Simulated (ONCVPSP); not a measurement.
# Pseudopotential generation for nickel: ONCV, PBEsol

Aim: build the potential from the settings below, then test how well it stands in for the atom: other configurations, scattering, ghost states and the plane-wave cutoff that it needs.

Method: ONCVPSP 4.0.1.1 (patched build), PBEsol, scalar-relativistic.

## Step 1: Settings

Typed settings, in words:

```
element                 : nickel (Ni, Z = 28)
type                    : optimised norm-conserving Vanderbilt (ONCV)
frozen core             : [Ar]
valence charge          : 10
reference configuration : 3d8 4s2
partial waves           : 4s: rc 1.95 bohr, ncon 4, nbas 8, qcut 2.9 1/bohr, 2 projectors, debl 1.4 Ha; p scattering state at 0.03 Ha: rc 1.75 bohr, ncon 4, nbas 8, qcut 4.5 1/bohr, 2 projectors, debl 1.8 Ha; 3d: rc 1.10 bohr, ncon 3, nbas 8, qcut 12.3 1/bohr, 1 projector
local potential         : polynomial inside 0.85 bohr (lpopt 5, dvloc0 0 Ha)
core correction         : not asked for
```

The outer shells as boxes (Hund's rule for the drawing; the calculation is spin-unpolarised):

```
[Ar] core
3d [↑↓][↑↓][↑↓][↑ ][↑ ]
4s [↑↓]
```

An earlier all-electron run gives the scale for the radii.

All-electron outer shells of the reference configuration (PBEsol, scalar-relativistic, ld1.x):

```tsv
shell	level (eV)	outermost node (bohr)	outermost maximum (bohr)
3p	-71.25	0.27	0.65
3d	-8.90	–	0.63
4s	-5.66	0.92	2.24
4p	-1.19	1.00	3.14
```

## Step 2: Generation

Ni.dat

```
# ATOM AND REFERENCE CONFIGURATION
# atsym  z   nc   nv     iexc    psfile
  Ni 28.00    5    2  -116133      upf
#
#   n    l    f
    1    0    2.00
    2    0    2.00
    2    1    6.00
    3    0    2.00
    3    1    6.00
    3    2    8.00
    4    0    2.00
#
# PSEUDOPOTENTIAL AND OPTIMIZATION
# lmax
    2
#
#   l,   rc,      ep,       ncon, nbas, qcut
    0    1.95    0.00    4    8    2.90
    1    1.75    0.03    4    8    4.50
    2    1.10    0.00    3    8   12.30
#
# LOCAL POTENTIAL
# lloc, lpopt,  rc(5),   dvloc0
    4    5    0.85    0.00
#
# VANDERBILT-KLEINMAN-BYLANDER PROJECTORs
# l, nproj, debl
    0    2    1.40
    1    2    1.80
    2    1    1.00
#
# MODEL CORE CHARGE
# icmod, fcfact, rcfact
    0    0.00    0.00
#
# LOG DERIVATIVE ANALYSIS
# epsh1, epsh2, depsh
   -2.00    5.00    0.02
#
# OUTPUT GRID
# rlmax, drl
    6.00    0.01
#
# TEST CONFIGURATIONS
# ncnf
    4
# nvcnf
#   n    l    f
    2
    3    2    8.00
    4    0    1.00
#
    2
    3    2    8.00
    4    0    0.00
#
    2
    3    2    7.00
    4    0    0.00
#
    2
    3    2    6.00
    4    0    0.00
#
```

Launch:

```bash
$ oncvpsp.x < Ni.dat > Ni.out
```

Output in Ni.out (without the consistency checks and plot data):

```text
ONCVPSP  (Optimized Norm-Conservinng Vanderbilt PSeudopotential)
scalar-relativistic version 4.0.1.1, modified

#   n    l    f        energy (Ha)
    1    0    2.00    -3.0150409E+02
    2    0    2.00    -3.6045957E+01
    2    1    6.00    -3.1022624E+01
    3    0    2.00    -4.0709978E+00
    3    1    6.00    -2.6185621E+00
    3    2    8.00    -3.2709799E-01
    4    0    2.00    -2.0809704E-01

Reference configufation results
  iterations    31
  all-electron total energy (Ha)   -1.51923584D+03

Begin loop to  construct optimized pseudo wave functions
and semi-local pseudopoentials for all angular momenta

   Wellstate for l =  0  n =  5
     eigenvalue =   1.1919
     asymptotic potential =   1.6919
     half-point radius =  3.3693

Calculating optimized projector #   1

 for l=   0

    Fraction of norm inside rc  0.231727
    Optimizing pswf for qcut=   2.91 a_B^-1,  ecut=   4.23 Ha
    Residual kinetic energy error=  2.60D-03 Ha

    Energy error per electron        Cutoff
         Ha          eV             Ha
         0.01000     0.27211        2.97
         0.00100     0.02721        6.08
         0.00010     0.00272       34.85
         0.00001     0.00027       44.54

Calculating optimized projector #   2

 for l=   0

    Fraction of norm inside rc  0.238501
    Optimizing pswf for qcut=   2.91 a_B^-1,  ecut=   4.23 Ha
    Residual kinetic energy error=  3.28D-02 Ha

    Energy error per electron        Cutoff
         Ha          eV             Ha
         0.01000     0.27211        5.47
         0.00100     0.02721       21.42
         0.00010     0.00272       58.06
         0.00001     0.00027       68.62

   Wellstate for l =  1  n =  4
     eigenvalue =   0.0300
     asymptotic potential =   0.5300
     half-point radius =  5.4112

   Wellstate for l =  1  n =  5
     eigenvalue =   1.8300
     asymptotic potential =   2.3300
     half-point radius =  3.1298

Calculating optimized projector #   1

 for l=   1

    Fraction of norm inside rc  0.089240
    Optimizing pswf for qcut=   4.50 a_B^-1,  ecut=  10.13 Ha
    Residual kinetic energy error=  1.31D-03 Ha

    Energy error per electron        Cutoff
         Ha          eV             Ha
         0.01000     0.27211        1.12
         0.00100     0.02721       12.08
         0.00010     0.00272       61.50
         0.00001     0.00027       74.78

Calculating optimized projector #   2

 for l=   1

    Fraction of norm inside rc  0.213503
    Optimizing pswf for qcut=   4.50 a_B^-1,  ecut=  10.13 Ha
    Residual kinetic energy error=  4.99D-02 Ha

    Energy error per electron        Cutoff
         Ha          eV             Ha
         0.01000     0.27211       17.21
         0.00100     0.02721       78.83
         0.00010     0.00272       92.05
         0.00001     0.00027      126.15

Calculating optimized projector #   1

 for l=   2

    Fraction of norm inside rc  0.666222
    Optimizing pswf for qcut=  12.31 a_B^-1,  ecut=  75.73 Ha
    Residual kinetic energy error=  5.18D-05 Ha

    Energy error per electron        Cutoff
         Ha          eV             Ha
         0.01000     0.27211       55.95
         0.00100     0.02721       65.05
         0.00010     0.00272       73.14
         0.00001     0.00027      218.76

Construct Vanderbilt / Kleinmman-Bylander projectors

B matrix Hermiticity error, ll=   0
   1   2    7.0135E-05

  Orthonormal projector coefficients  9.6306E+00  9.3466E-01

B matrix Hermiticity error, ll=   1
   1   2    7.4693E-05

  Orthonormal projector coefficients -1.8765E+01  3.3097E+00

Pseudoatom total energy  -37.459841

Diagnostic tests using Vanderbilt-Kleinman-Bylander pseudopotentials
  1 or more projectors used as specified by nproj input data

   l    rcore       rmatch      e in        delta e   norm test  slope test

   0   1.9583692   2.0178295  -0.2080970  -0.0000004   1.0000200   1.0000110
   0   1.9583692   2.0178295   1.1919030   0.0000027   1.0001408   1.0001408

   1   1.7584536   1.8118441   0.0300000  -0.0000087   1.0015185   1.0015185
run_diag: lschvkbbe ERROR   2   2   1  60  1.83000000E+00  1.59700000E+00
   1   1.7584536   1.8118441   1.8300000  -0.2330000   0.0993864   0.1406342

   2   1.1027788   1.1362616  -0.3270980  -0.0001367   0.9999765   0.9998004

 Testing for bound ghosts
   n   l    E NL Schr. Eq   E Basis Diag.   E Cutoff

       0                       -4.262920     67.81  WARNING - GHOST(-)
   1   0       -0.208097       -0.195793     67.81

       1                       -2.186051     96.74  WARNING - GHOST(-)

   3   2       -0.327235       -0.315397    212.12

 Testing for highly-localized positive-energy ghosts
       l    <radius>/rc     E Basis Diag.   E Cutoff

       1        0.259468        0.185225     96.74  WARNING - GHOST(+)

Test configuration 0

   n   l     f        eae           eps        diff
   1   0  2.0000 -301.50409289
   2   0  2.0000  -36.04595739
   2   1  6.0000  -31.02262425
   3   0  2.0000   -4.07099776
   3   1  6.0000   -2.61856205
   3   2  8.0000   -0.32709799   -0.32723466   -1.37D-04
   4   0  2.0000   -0.20809704   -0.20809745   -4.11D-07

    Total energies and differences
      AE_ref= -1.51923584D+03  AE_tst= -1.51923584D+03  dif=  0.00D+00
      PS_ref= -3.74598414D+01  PS_tst= -3.74598414D+01  dif=  1.07D-13
      PSP excitation error= -1.07D-13

Test configuration 1

   n   l     f        eae           eps        diff
   1   0  2.0000 -301.84076310
   2   0  2.0000  -36.37529413
   2   1  6.0000  -31.35257772
   3   0  2.0000   -4.40592003
   3   1  6.0000   -2.95400625
   3   2  8.0000   -0.65982914   -0.65806749    1.76D-03
   4   0  1.0000   -0.48425497   -0.48454301   -2.88D-04

    Total energies and differences
      AE_ref= -1.51923584D+03  AE_tst= -1.51889271D+03  dif=  3.43D-01
      PS_ref= -3.74598414D+01  PS_tst= -3.71165080D+01  dif=  3.43D-01
      PSP excitation error= -1.98D-04

Test configuration 2

   n   l     f        eae           eps        diff
   1   0  2.0000 -302.23184236
   2   0  2.0000  -36.75496809
   2   1  6.0000  -31.73320281
   3   0  2.0000   -4.79274460
   3   1  6.0000   -3.34120912
   3   2  8.0000   -1.04147512   -1.03544012    6.04D-03

    Total energies and differences
      AE_ref= -1.51923584D+03  AE_tst= -1.51825836D+03  dif=  9.77D-01
      PS_ref= -3.74598414D+01  PS_tst= -3.64823671D+01  dif=  9.77D-01
      PSP excitation error=  4.03D-06

Test configuration 3

   n   l     f        eae           eps        diff
   1   0  2.0000 -302.98356898
   2   0  2.0000  -37.52766068
   2   1  6.0000  -32.50392377
   3   0  2.0000   -5.52157176
   3   1  6.0000   -4.06174897
   3   2  7.0000   -1.72832343   -1.73153815   -3.21D-03

    Total energies and differences
      AE_ref= -1.51923584D+03  AE_tst= -1.51688258D+03  dif=  2.35D+00
      PS_ref= -3.74598414D+01  PS_tst= -3.51089160D+01  dif=  2.35D+00
      PSP excitation error=  2.34D-03

Test configuration 4

   n   l     f        eae           eps        diff
   1   0  2.0000 -303.86051569
   2   0  2.0000  -38.43211797
   2   1  6.0000  -33.40621918
   3   0  2.0000   -6.34830102
   3   1  6.0000   -4.87820458
   3   2  6.0000   -2.51497329   -2.53870728   -2.37D-02

    Total energies and differences
      AE_ref= -1.51923584D+03  AE_tst= -1.51476874D+03  dif=  4.47D+00
      PS_ref= -3.74598414D+01  PS_tst= -3.29822923D+01  dif=  4.48D+00
      PSP excitation error= -1.05D-02
```

It took 4.1 s on 1 thread of Neoverse-N1, shared host.

Partial waves on a coarse radial grid (AE all-electron, PS pseudo):

```csv
r (bohr),4s AE,4s PS
0.098,0.0814,0.0119
0.195,0.1538,0.0240
0.292,0.0007,0.0370
0.390,-0.1674,0.0525
0.488,-0.2606,0.0720
0.585,-0.2728,0.0963
0.682,-0.2261,0.1255
0.780,-0.1431,0.1591
0.878,-0.0432,0.1958
0.975,0.0598,0.2345
1.072,0.1592,0.2757
1.170,0.2516,0.3206
1.268,0.3337,0.3687
1.365,0.4041,0.4184
1.463,0.4644,0.4682
1.560,0.5138,0.5139
1.658,0.5542,0.5538
1.755,0.5858,0.5856
1.852,0.6098,0.6098
1.950,0.6273,0.6272
2.047,0.6386,0.6386
2.145,0.6449,0.6449
2.242,0.6466,0.6466
2.340,0.6445,0.6445
2.438,0.6390,0.6390
2.535,0.6308,0.6308
```

## Step 3: Transferability, from the output's test configurations

The tests as a table, with energies relative to 3d8 4s2.

```tsv
valence configuration	charge	ΔE all-electron (eV)	error AE − PS (meV)
3d8 4s1	+1	9.337	-5.4
3d8 4s0	+2	26.599	+0.1
3d7 4s0	+3	64.036	+64
3d6 4s0	+4	121.555	-286
```

## Step 4: Scattering by logarithmic derivatives

Taken from the files of the generation run. The phase is arctan(r·R′/R) of the radial function R, unwrapped, with energies in Ha. A pole is an energy at which the radial function vanishes at the test radius. The pseudo phase is shifted by a multiple of π to meet the all-electron one at the reference energy. Levels narrower than the energy grid can be missing from the poles. The last column is the largest difference on the grid between −0.5 and +0.5 Ha.

```tsv
channel	radius (bohr)	reference (Ha)	poles AE	poles PS	window around the reference with phases within 0.05 rad (Ha)	largest difference near zero (rad)
s	1.98	-0.21	2.06	2.05	below 3.6	0.000
p	1.78	0.03	3.92	0.17, 4.08	below 0.2	3.130
d	1.12	-0.33	1.27	1.34	below 3.1	0.003
```

Phases (rad) along the scan:

```csv
E (Ha),p AE,p PS,s AE,s PS
-1.98,1.293,1.341,1.156,1.153
-1.62,1.220,1.220,1.070,1.067
-1.26,1.143,1.136,0.927,0.925
-0.90,1.042,1.035,0.657,0.656
-0.54,0.893,0.887,0.118,0.118
-0.18,0.643,0.641,-0.591,-0.591
0.18,0.215,-2.844,-1.032,-1.032
0.54,-0.357,-3.489,-1.252,-1.252
0.90,-0.810,-3.947,-1.376,-1.376
1.26,-1.075,-4.215,-1.456,-1.456
1.62,-1.231,-4.373,-1.515,-1.515
1.98,-1.331,-4.473,-1.562,-1.562
2.34,-1.401,-4.542,-1.603,-1.605
2.70,-1.453,-4.593,-1.644,-1.649
3.06,-1.494,-4.632,-1.687,-1.698
3.42,-1.529,-4.665,-1.738,-1.767
3.78,-1.560,-4.692,-1.806,-1.888
4.14,-1.588,-4.716,-1.912,-2.222
4.50,-1.616,-4.739,-2.109,-3.596
4.86,-1.645,-4.759,-2.579,-4.361
```

## Step 5: Convergence and ghost test

From the same output: the cutoffs (Ha) at which the residual kinetic energy of the hardest occupied pseudo-wave falls to 1 and 0.1 mHa per electron are 65 Ha and 73 Ha.

The program's own ghost test: GHOST(-) flagged for s at -116.0 eV, p at -59.5 eV; GHOST(+) flagged for p at 5.0 eV.

Cutoff (Ha) at which the first wave of each channel reaches a given error (Ha per electron):

```csv
error,s,p,d
1.0e-02,3.0,1.1,56.0
3.2e-03,4.0,1.9,60.7
1.0e-03,6.1,12.1,65.0
3.2e-04,17.5,50.3,68.9
1.0e-04,34.9,61.5,73.1
3.2e-05,40.8,67.2,94.1
1.0e-05,44.5,74.8,218.8
```

## Step 6: Outcome

```
                                                quantity                            value
  cutoffs for 1 and 0.1 mHa per electron, occupied waves                  65 Ha and 73 Ha
                                            bound ghosts  s at -116.00 eV, p at -59.49 eV
                                          GHOST(+) flags                        p at 5 eV
                            largest test error (AE − PS)            -286 meV, for 3d6 4s0
largest phase difference near zero energy, channels read                        3.130 rad
```

A bound ghost (s, p) makes it unfit for use: electrons can fall into a state that the atom doesn't have. Close by lies the frozen 3s level (-110.8 eV). By total energies transferability is fair for so large an energy: the largest error is 286 meV on 121.6 eV, for 3d6 4s0. That test lies far up in energy; among those under 40 eV, nearer to bonding, the largest error is 5.4 meV. By its cutoff, 65 Ha for the looser tolerance, it is very hard. At the looser tolerance the 3d wave is the slowest; 4s needs 6 Ha. Of the channels read, p scatters worst near zero energy, by up to 3.13 rad. A step near π is an extra or missing state, not a misfit of shape. The pseudo curves have a pole with no partner nearby in the atom's: p at 0.17 Ha. At positive energy that is a spurious or a displaced resonance. The program also flags highly localised states, GHOST(+) (p). All of this concerns the isolated atom, not yet a solid.
